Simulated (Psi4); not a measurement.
**MP2/def2-SVP (density fitting, density fitting for correlation, sweep point 5) run of GaF (SMILES [F][Ga])**

Aim: the vertical ionisation energy of GaF at MP2/def2-SVP (density fitting, density fitting for correlation, sweep point 5), from 2 runs. Input form: a Python script.

Program for the calculation: Psi4 1.11.

4 further runs of the same task are left out: 4 set aside as unsound or not needed.

**1. The molecule**

The species is GaF (2 atoms), meant as a singlet with charge 0. SMILES: `[F][Ga]`. The shape is that of a PBE0-D4/def2-TZVP optimisation.

Bond lengths: F1–Ga2 1.787 Å.

**2. A single-point energy at MP2/def2-SVP (density fitting, density fitting for correlation, sweep point 5)**

Contents of calc.py:

```python
import psi4

psi4.set_memory('1600 MB')
psi4.set_num_threads(1)
psi4.core.set_output_file('run.log', False)

mol = psi4.geometry("""
F      0.00000000     0.00000000     0.01190527
Ga     0.00000000     0.00000000     3.38799548
units bohr
symmetry c1
""")

options = {'basis': 'def2-SVP', 'reference': 'rhf', 'puream': True, 'scf_type': 'df', 'num_frozen_docc': 10, 'd_convergence': 1e-06, 'e_convergence': 1e-06}
psi4.set_options(options)

result = psi4.energy("mp2")
print('E =', round(result, 9))
```

Command:

```console
python calc.py
```

run.log:

```text
[...]
  Running in c1 symmetry.
[...]
  Nuclear repulsion =   82.639971874448236
[...]
  Multiplicity = 1
[...]
  Nalpha       = 20
  Nbeta        = 20
[...]
    Number of basis functions: 46
[...]
   @DF-RHF iter   1: -2021.30536277314309   -3.85667e+00   4.58321e-02 ADIIS/DIIS
[...]
   @DF-RHF iter   8: -2022.41124275342304   -8.34734e-09   2.57412e-07 DIIS
[...]
    Orbital Energies [Eh]
    ---------------------
    Doubly Occupied:
       1A   -378.794225     2A    -48.163969     3A    -42.502956
       4A    -42.502956     5A    -42.501125     6A    -26.207075
       7A     -6.406913     8A     -4.499580     9A     -4.499580
      10A     -4.494581    11A     -1.466547    12A     -1.210492
      13A     -1.210492    14A     -1.206058    15A     -1.206058
      16A     -1.200995    17A     -0.627815    18A     -0.572912
      19A     -0.572912    20A     -0.365164
[...]
  @DF-RHF Final Energy: -2022.41124275342304
   => Energetics <=
    Nuclear Repulsion Energy =             82.6399718744482357
    One-Electron Energy =               -2989.6776665157403841
    Two-Electron Energy =                 884.6264518878691661
    Total Energy =                      -2022.4112427534228118
[...]
 Multipole Moments:
 ------------------------------------------------------------------------------------
     Multipole            Electronic (a.u.)      Nuclear  (a.u.)        Total (a.u.)
 ------------------------------------------------------------------------------------
 L = 1.  Multiply by 2.5417464519 to convert [e a0] to [Debye]
 Dipole X            :          0.0000000            0.0000000            0.0000000
 Dipole Y            :          0.0000000            0.0000000            0.0000000
 Dipole Z            :          2.0551582           -1.2049111            0.8502471
 Magnitude           :                                                    0.8502471
[...]
```

Standard output:

```text
E = -2022.790658027
```

Run time: 2.6 s. Hardware: 1 thread of Intel Xeon at 2.70GHz, shared host; peak memory 0.2 GiB.

**3. The doublet cation at the same level**

Contents of job.py:

```python
import psi4

psi4.set_memory(1600000000)
psi4.set_num_threads(1)
psi4.set_output_file('fga.out', False)

mol = psi4.geometry("""
1 2
F      0.00000000     0.00000000     0.01190527
Ga     0.00000000     0.00000000     3.38799548
units bohr
symmetry c1
""")

psi4.set_options({
    'basis': 'def2-SVP',
    'reference': 'uhf',
    'puream': True,
    'scf_type': 'df',
    'num_frozen_docc': 10,
    'd_convergence': 1e-06,
    'e_convergence': 1e-06,
    'maxiter': 100,
})

e_tot, wfn = psi4.energy('mp2', return_wfn=True)
print('E =', round(e_tot, 9))
for k, v in sorted(psi4.core.scalar_variables().items()):
    print(f'{k:45s} {v:18.10f}')
```

Command:

```console
python job.py
```

fga.out:

```text
[...]
  Running in c1 symmetry.
[...]
  Nuclear repulsion =   82.639971874448236
[...]
  Multiplicity = 2
[...]
  Nalpha       = 20
  Nbeta        = 19
[...]
    Number of basis functions: 46
[...]
   @DF-UHF iter   1: -2021.07537462434834   -3.62668e+00   4.48230e-02 ADIIS/DIIS
[...]
   @DF-UHF iter  11: -2022.06685116739209   -3.08160e-08   5.08792e-07 DIIS
[...]
   @S^2 Observed:                7.627223167E-01
[...]
    Orbital Energies [Eh]
    ---------------------
    Alpha Occupied:
       1A   -379.160304     2A    -48.526147     3A    -42.865142
       4A    -42.865142     5A    -42.863114     6A    -26.505960
       7A     -6.772613     8A     -4.864466     9A     -4.864466
      10A     -4.858651    11A     -1.760049    12A     -1.575144
      13A     -1.575144    14A     -1.568981    15A     -1.568981
      16A     -1.559654    17A     -0.925694    18A     -0.851743
      19A     -0.851743    20A     -0.724133
    Alpha Virtual:
      21A     -0.222460    22A     -0.222460    23A     -0.110195
      24A     -0.016668    25A      0.147288    26A      0.147288
[...]
  @DF-UHF Final Energy: -2022.06685116739209
   => Energetics <=
    Nuclear Repulsion Energy =             82.6399718744482357
    One-Electron Energy =               -2976.1309095181677549
    Two-Electron Energy =                 871.4240864763273748
    Total Energy =                      -2022.0668511673920875
  UHF NO Occupations:
  HONO-2 :   18  A 1.9998463
  HONO-1 :   19  A 1.9940834
[...]
 Multipole Moments:
 ------------------------------------------------------------------------------------
     Multipole            Electronic (a.u.)      Nuclear  (a.u.)        Total (a.u.)
 ------------------------------------------------------------------------------------
 L = 1.  Multiply by 2.5417464519 to convert [e a0] to [Debye]
 Dipole X            :         -0.0000000            0.0000000           -0.0000000
 Dipole Y            :         -0.0000000            0.0000000           -0.0000000
 Dipole Z            :          3.0995423           -1.2049111            1.8946312
 Magnitude           :                                                    1.8946312
[...]
```

The script printed:

```text
E = -2022.42439001
CURRENT CORRELATION ENERGY                         -0.3575388422
CURRENT ENERGY                                  -2022.4243900096
CURRENT REFERENCE ENERGY                        -2022.0668511674
CUSTOM SCS-MP2 CORRELATION ENERGY                  -0.3321738954
CUSTOM SCS-MP2 TOTAL ENERGY                     -2022.3990250628
DD SOLVATION ENERGY                                 0.0000000000
HF KINETIC ENERGY                                2021.7354705392
HF POTENTIAL ENERGY                             -4043.8023217066
HF TOTAL ENERGY                                 -2022.0668511674
HF VIRIAL RATIO                                     2.0001639090
MP2 CORRELATION ENERGY                             -0.3575388422
MP2 DOUBLES ENERGY                                 -0.3575388422
MP2 OPPOSITE-SPIN CORRELATION ENERGY               -0.2457626323
MP2 SAME-SPIN CORRELATION ENERGY                   -0.1117762099
MP2 SINGLES ENERGY                                 -0.0000000000
MP2 TOTAL ENERGY                                -2022.4243900096
NUCLEAR REPULSION ENERGY                           82.6399718744
ONE-ELECTRON ENERGY                             -2976.1309095182
PCM POLARIZATION ENERGY                             0.0000000000
PE ENERGY                                           0.0000000000
SCF ITERATION ENERGY                            -2022.0668511674
SCF ITERATIONS                                     11.0000000000
SCF TOTAL ENERGY                                -2022.0668511674
SCS-MP2 CORRELATION ENERGY                         -0.3321738954
SCS-MP2 TOTAL ENERGY                            -2022.3990250628
TWO-ELECTRON ENERGY                               871.4240864763
```

It took 2.8 s on 1 thread of Intel Xeon at 2.70GHz, shared host; peak memory 0.2 GiB.

**4. Outcome**

Level: MP2/def2-SVP (density fitting, density fitting for correlation, sweep point 5), 10 core orbitals frozen.

| quantity | value |
| --- | --- |
| singlet GaF: total energy | -2022.79066 Eh |
| singlet GaF: HOMO energy (Hartree–Fock orbitals) | -9.94 eV |
| singlet GaF: LUMO energy (Hartree–Fock orbitals) | 1.26 eV |
| singlet GaF: HOMO–LUMO gap (Hartree–Fock orbitals) | 11.20 eV |
| singlet GaF: correlation energy (10 core orbitals frozen) | -379.4 mEh |
| doublet cation: total energy | -2022.42439 Eh |
| doublet cation: HOMO energy (Hartree–Fock orbitals) (highest over α and β) | -19.70 eV |
| doublet cation: LUMO energy (Hartree–Fock orbitals) (lowest over α and β) | -8.86 eV |
| doublet cation: correlation energy (10 core orbitals frozen) | -357.5 mEh |
| doublet cation: ⟨S²⟩ of the reference determinant | 0.763 |
| vertical ionisation energy (to the doublet cation) | 9.967 eV |

**Reading.** The vertical ionisation energy comes to 9.97 eV (230 kcal/mol).
